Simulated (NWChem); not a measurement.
```
              SMILES           formula       geometry optimised at
-  -----------------  ----------------  --------------------------
A   [SiH2]1[SiH2]CO1           CH6OSi2  B3LYP/6-31G* (spherical d)
B  [SiH3]B([SiH3])Cl          BSi2H6Cl         PBE-D3(BJ)/def2-SVP
C      [SiH3][Ge][I]  GeSiH3I, singlet               PBE0/def2-SVP
D         CC#C[SiH3]            C3H6Si               PBE0/def2-SVP
```

Rank by dipole moment, lowest first, as NWChem gives it at PBE/def2-SVP; def2 core potentials past Kr. Flexible species stand in one conformer each, which need not be the lowest.

B (0.19 D), C (0.95 D), A (1.30 D), D (1.62 D)
